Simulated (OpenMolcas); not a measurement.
# Re⁵⁺ with 5 ligands (hydroxide): CASSCF and CASPT2 levels and susceptibility, part 2 of 2

Aim: the ligand-field states of Re⁵⁺ in this surrounding, its lowest levels with spin-orbit coupling and its magnetic susceptibility.

OpenMolcas 26.06; ANO-RCC-VDZP, DKH2, active space 2 electrons in 5 orbitals (5d), orbitals: per spin and parity. Surroundings: 5 ligands (hydroxide, ammonia on the axis) in trigonal bipyramid coordination (C3) at 1.94 Å, the axial distance 2.041 Å. Ligand basis ANO-RCC-VDZP. Earlier steps stand in the parts before.

## 7. CASPT2: IPEA 0.25, sigma2 regulariser 0.3 (29 orbitals frozen, the lowest in energy)

a.inp

```
>>> COPY JOB001 $Project.JobIph
&CASPT2
Multistate=10 1 2 3 4 5 6 7 8 9 10
NoMult
Frozen=29
IPEA=0.25
Sig2=0.3
MaxIter=60
WThr=0.0 0.3 0.05
PrWF=0.5
NoMix
>>> COPY JOB002 $Project.JobIph
&CASPT2
Multistate=15 1 2 3 4 5 6 7 8 9 10 11 12 13 14 15
NoMult
Frozen=29
IPEA=0.25
Sig2=0.3
MaxIter=60
WThr=0.0 0.3 0.05
PrWF=0.5
NoMix
```

Output:

```text
Orbital specifications:
      -----------------------

      Symmetry species                           1
                                                 a
      Frozen orbitals                           29
      Inactive orbitals                         30
      Active orbitals                            5
      Secondary orbitals                       119
      Deleted orbitals                           0
      Number of basis functions                183
Type of calculation                        SS-CASPT2
      Fock operator                              state-specific
      IPEA shift                                 0.25
      Real shift                                 0.00
      Imaginary shift                            0.00
      Sigma^2 regularizer                        0.30
      The input orbitals will be transformed to quasi-canonical
Reference energy:      -17015.0556146134
      E2 (Non-variational):      -1.9969827192
      Shift correction:          -0.0000363358
      E2 (Variational):          -1.9970190550
      Total energy:          -17017.0526336684
      Residual norm:              0.0000001529
      Reference weight:           0.67057
      Contributions to the CASPT2 correlation energy
      Active & Virtual Only:         -0.0025702752
      One Inactive Excited:          -0.1408456269
      Two Inactive Excited:          -1.8535668171
Reference energy:      -17014.9907129076
      E2 (Non-variational):      -2.0047513655
      Shift correction:          -0.0000374735
      E2 (Variational):          -2.0047888391
      Total energy:          -17016.9955017467
      Residual norm:              0.0000001401
      Reference weight:           0.66531
      Contributions to the CASPT2 correlation energy
      Active & Virtual Only:         -0.0023403907
      One Inactive Excited:          -0.1460033702
      Two Inactive Excited:          -1.8564076046
::    CASPT2 Root  1     Total energy: -17017.05263367
::    CASPT2 Root  2     Total energy: -17016.99550175
::    CASPT2 Root  3     Total energy: -17016.99416887
::    CASPT2 Root  4     Total energy: -17016.98665811
::    CASPT2 Root  5     Total energy: -17016.98665774
::    CASPT2 Root  6     Total energy: -17016.90533607
::    CASPT2 Root  7     Total energy: -17016.85380941
::    CASPT2 Root  8     Total energy: -17016.85428067
::    CASPT2 Root  9     Total energy: -17016.81025055
::    CASPT2 Root 10     Total energy: -17016.81030484
Orbital specifications:
      -----------------------

      Symmetry species                           1
                                                 a
      Frozen orbitals                           29
      Inactive orbitals                         30
      Active orbitals                            5
      Secondary orbitals                       119
      Deleted orbitals                           0
      Number of basis functions                183
Type of calculation                        SS-CASPT2
      Fock operator                              state-specific
      IPEA shift                                 0.25
      Real shift                                 0.00
      Imaginary shift                            0.00
      Sigma^2 regularizer                        0.30
      The input orbitals will be transformed to quasi-canonical
Reference energy:      -17015.0115035860
      E2 (Non-variational):      -2.0134985520
      Shift correction:          -0.0003697489
      E2 (Variational):          -2.0138683009
      Total energy:          -17017.0253718869
      Residual norm:              0.0000000983
      Reference weight:           0.66273
      Contributions to the CASPT2 correlation energy
      Active & Virtual Only:         -0.0052374196
      One Inactive Excited:          -0.1451025805
      Two Inactive Excited:          -1.8631585519
Reference energy:      -17015.0115035799
      E2 (Non-variational):      -2.0134118171
      Shift correction:          -0.0003670445
      E2 (Variational):          -2.0137788616
      Total energy:          -17017.0252824415
      Residual norm:              0.0000000987
      Reference weight:           0.66283
      Contributions to the CASPT2 correlation energy
      Active & Virtual Only:         -0.0052361523
      One Inactive Excited:          -0.1451537535
      Two Inactive Excited:          -1.8630219112
::    CASPT2 Root  1     Total energy: -17017.02537189
::    CASPT2 Root  2     Total energy: -17017.02528244
::    CASPT2 Root  3     Total energy: -17017.00143664
::    CASPT2 Root  4     Total energy: -17016.97441542
::    CASPT2 Root  5     Total energy: -17016.97450051
::    CASPT2 Root  6     Total energy: -17016.96440097
::    CASPT2 Root  7     Total energy: -17016.95814203
::    CASPT2 Root  8     Total energy: -17016.89550608
::    CASPT2 Root  9     Total energy: -17016.89562645
::    CASPT2 Root 10     Total energy: -17016.87792055
::    CASPT2 Root 11     Total energy: -17016.84316891
::    CASPT2 Root 12     Total energy: -17016.84328129
::    CASPT2 Root 13     Total energy: -17016.78413371
::    CASPT2 Root 14     Total energy: -17016.78476815
::    CASPT2 Root 15     Total energy: -17016.64430562
```

This run took 10 min in all on 1 thread of Arm Neoverse V1, shared host.

SS-CASPT2: lowest energy less the reference's lowest, -1.9970 hartree; reference weights 0.650 to 0.671.

States without spin-orbit coupling:

| state | degeneracy | E (cm-1) |
| --- | --- | --- |
| triplet | 1 | 0 |
| singlet | 2 | 5993 |
| singlet | 1 | 11236 |
| triplet | 1 | 12539 |
| triplet | 1 | 12832 |
| triplet | 2 | 14480 |
| singlet | 2 | 17158 |
| singlet | 1 | 19365 |
| singlet | 1 | 20739 |
| triplet | 1 | 32328 |
| singlet | 2 | 34472 |
| singlet | 1 | 38345 |
| triplet | 2 | 43585 |
| singlet | 2 | 45960 |
| triplet | 2 | 53191 |
| singlet | 2 | 58859 |
| singlet | 1 | 89618 |

With spin-orbit coupling:

| E (cm-1) | Degeneracy | 2S+1 | g |
| --- | --- | --- | --- |
| 0 | 1 | 3 |  |
| 680 | 2 | 3 | 0.00 0.00 3.77 |
| 5710 | 2 | 1 | 0.00 0.00 1.98 |
| 11980 | 1 | 1 |  |
| 12270 | 2 | 3 | 0.00 0.00 0.02 |
| 14070 | 1 | 3 |  |
| 14340 | 2 | 3 | 0.00 0.00 0.24 |
| 14360 | 1 | 3 |  |
| 15670 | 1 | 3 |  |
| 16390 | 2 | 3 | 0.00 0.00 4.05 |
| 16700 | 1 | 3 |  |
| 17420 | 2 | 3 | 0.00 0.00 6.94 |
| 20500 | 2 | 1 | 0.00 0.00 0.19 |
| 20890 | 1 | 1 |  |
| 22260 | 1 | 1 |  |
| 32990 | 1 | 3 |  |
| 34560 | 2 | 3 | 0.00 0.00 3.84 |
| 36580 | 2 | 1 | 0.00 0.00 2.96 |
| 41970 | 1 | 1 |  |
| 43820 | 1 | 3 |  |
| 43970 | 1 | 3 |  |
| 44640 | 2 | 3 | 0.00 0.00 1.42 |
| 46310 | 2 | 3 | 0.00 0.00 5.14 |
| 47620 | 2 | 1 | 0.00 0.00 0.94 |

Powder χT (cm³ K/mol): 0.00 at 2 K, 0.01 at 5 K, 0.01 at 10 K, 0.02 at 20 K, 0.06 at 50 K, 0.11 at 100 K, 0.17 at 150 K, 0.22 at 200 K, 0.28 at 250 K, 0.33 at 300 K.

## 8. The methods side by side

A. CASSCF
B. SS-CASPT2, IPEA 0.25, imaginary shift 0.1 (29 orbitals frozen, the lowest in energy)
C. SS-CASPT2, IPEA 0.25, sigma2 regulariser 0.3 (29 orbitals frozen, the lowest in energy)

| method | ground state | first state of that spin (cm-1) | first gap with spin-orbit (cm-1) | χT at 300 K |
| --- | --- | --- | --- | --- |
| A | triplet | triplet 14240 | 537.1 | 0.44 |
| B | triplet | triplet 12540 | 675.3 | 0.33 |
| C | triplet | triplet 12540 | 675.6 | 0.33 |

## 9. Summary of results

This closing draws on all 2 parts.

| quantity | value |
| --- | --- |
| method | SS-CASPT2, IPEA 0.25, imaginary shift 0.1 (29 orbitals frozen, the lowest in energy) |
| spin-free ground state | triplet, 1-fold in its orbital part |
| first state of the same spin within the active space | triplet at 12500 cm⁻¹ |
| lowest level | 1-fold |
| next level | 675.3 cm⁻¹ |
| χT at 300 K | 0.33 cm³ K/mol |
| effective moment at 300 K | 1.62 μB |

Cost by method:

| method | time of its own steps | time with the reference |
| --- | --- | --- |
| A. CASSCF | 2.4 min | 2.4 min |
| B. SS-CASPT2, IPEA 0.25, imaginary shift 0.1 (29 orbitals frozen, the lowest in energy) | 9.9 min | 12 min |
| C. SS-CASPT2, IPEA 0.25, sigma2 regulariser 0.3 (29 orbitals frozen, the lowest in energy) | 10 min | 12 min |

Times are of one thread on a shared host.

What this shows: The spin-free ground state (triplet) is 1-fold and keeps the highest spin of the shell. χT at 300 K is 0.33, against 1.00 cm³ K/mol for the spin alone, so spin-orbit coupling lowers it. CASPT2 does not keep the components of a term degenerate, and the means are used. The bonds are covalent and no ligand orbital is active, so the numbers are rough.
